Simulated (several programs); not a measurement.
## What each method gives for MgSnP2 (ordering on zincblende)

MgSnP2 as one 4-atom ordering (P-4m2) on the zincblende lattice, relaxed with r2SCAN in the unnamed code, was computed with several methods. The symmetry is P-4m2 (No. 115, tetragonal); a = 4.085 Å, c = 5.970 Å in the conventional setting, 24.90 Å³ an atom. Around Mg lie 4 P at 2.52 Å; around P lie 2 Mg at 2.52 Å and 2 Sn at 2.53 Å; around Sn lie 4 P at 2.53 Å. The cell comes from a prototype generator: it can be a known phase or a hypothetical one. Spin polarisation is off.

```
CELL_PARAMETERS angstrom
4.08476 0.00000 0.00000
0.00000 4.08476 0.00000
0.00000 0.00000 5.96985
ATOMIC_POSITIONS crystal
Mg 0.00000 0.00000 0.00000
P 0.00000 0.50000 0.24852
Sn 0.50000 0.50000 0.50000
P 0.50000 0.00000 0.75148
```

Gaps and times are for a single point on this cell; volume and bulk modulus come from each method's own relaxation or energy curve at fixed shape, which is too stiff where a cell has free coordinates or axes. Times are rough, from shared hosts (AMD EPYC 9B14; Arm Neoverse N1; Arm Neoverse V1). A dagger marks a closed or tiny gap in a crystal that DFT finds insulating: a failure of the method or a wrong SCF state. A double dagger marks a value from a curve with shape and coordinates held. PM6 (MOPAC), PM7 (MOPAC), GFN1-xTB (tblite), GFN2-xTB (tblite) treat a cluster of cells at its zone centre, which samples few k points: where these miss a band edge, the gap comes out too large for that reason alone. Gaps from k meshes are read at a limited set of points (mesh, symmetry points, PBE's band edges), so each method's own least gap may be somewhat smaller. xTB and the PM methods were fitted mostly to molecules, and can miss a solid's gap by electronvolts. Minimal bases can be far off for gaps. Times of the plane-wave ladder aren't listed, since it ran on unlike processors and cards. GLLB-SC's gap includes the derivative discontinuity. G0W0 is at finite bands, cutoff and mesh. d marks a direct gap, i an indirect one (no mark: not told apart), a dash a value that wasn't computed or didn't pass its checks.

```csv
method,kind,gap (eV),own volume (Å³/atom),bulk modulus (GPa),atoms computed,processor time
PBEsol,semilocal,–,24.71,–,4,–
light PBE (260 eV and a coarse mesh),light plane-wave,0.59 d,–,–,4,0.9 s
GFN1-xTB (tblite),tight binding,0.00†,25.34‡,56‡,cluster,–
PM7 (MOPAC),semi-empirical,6.23,25.38‡,100‡,cluster,–
PM6 (MOPAC),semi-empirical,5.09,–,–,cluster,–
PBE,semilocal,0.63 d,25.47,58‡,4,–
GFN2-xTB (tblite),tight binding,0.00†,–,–,cluster,–
r2SCAN,semilocal,0.98 d,24.90,65‡,4,–
GLLB-SC (GPAW),model potential,1.52,–,–,4,–
PBE/SZV (CP2K),small basis,0.74 d,–,–,4,–
PBE/single zeta (GPAW),small basis,0.64 d,–,–,4,–
LDA,semilocal,0.44 d,24.10,–,4,–
PBE/DZVP (CP2K),small basis,0.63 d,–,–,4,–
G0W0@r2SCAN (180 eV screening cutoff),many-body,1.46,–,–,4,–
PBE+SOC,semilocal,0.61 d,–,–,4,–
G0W0@PBE (260 eV screening cutoff),many-body,1.14,–,–,4,–
G0W0@HSE06 (180 eV screening cutoff),many-body,1.65,–,–,4,–
LC-ωPBE,hybrid,5.99 d,–,–,4,–
G0W0@PBE0 (180 eV screening cutoff),many-body,1.85,–,–,4,–
HSE06,hybrid,1.40 d,24.85,–,4,–
PBE0,hybrid,2.05 d,–,–,4,–
Hartree-Fock,exact exchange,7.09 d,–,–,4,–
G0W0@LDA (140 eV screening cutoff),many-body,1.06,–,–,4,–
DDH-PBE0,hybrid,1.19 d,–,–,4,–
HSE06+SOC,hybrid,1.38 d,–,–,4,–
```

Against HSE06 (1.40 eV) and with closed or daggered gaps left aside, the nearest gap at the points sampled is that of HSE06+SOC (-0.02 eV) and the farthest that of Hartree-Fock (+5.69 eV). HSE06 is only a yardstick of convenience, and nearness to it can be luck.

Volumes against r2SCAN's: PBEsol -0.8 %, PBE +2.3 %, LDA -3.2 %, HSE06 -0.2 %.

Only the rows marked +SOC include spin-orbit coupling.
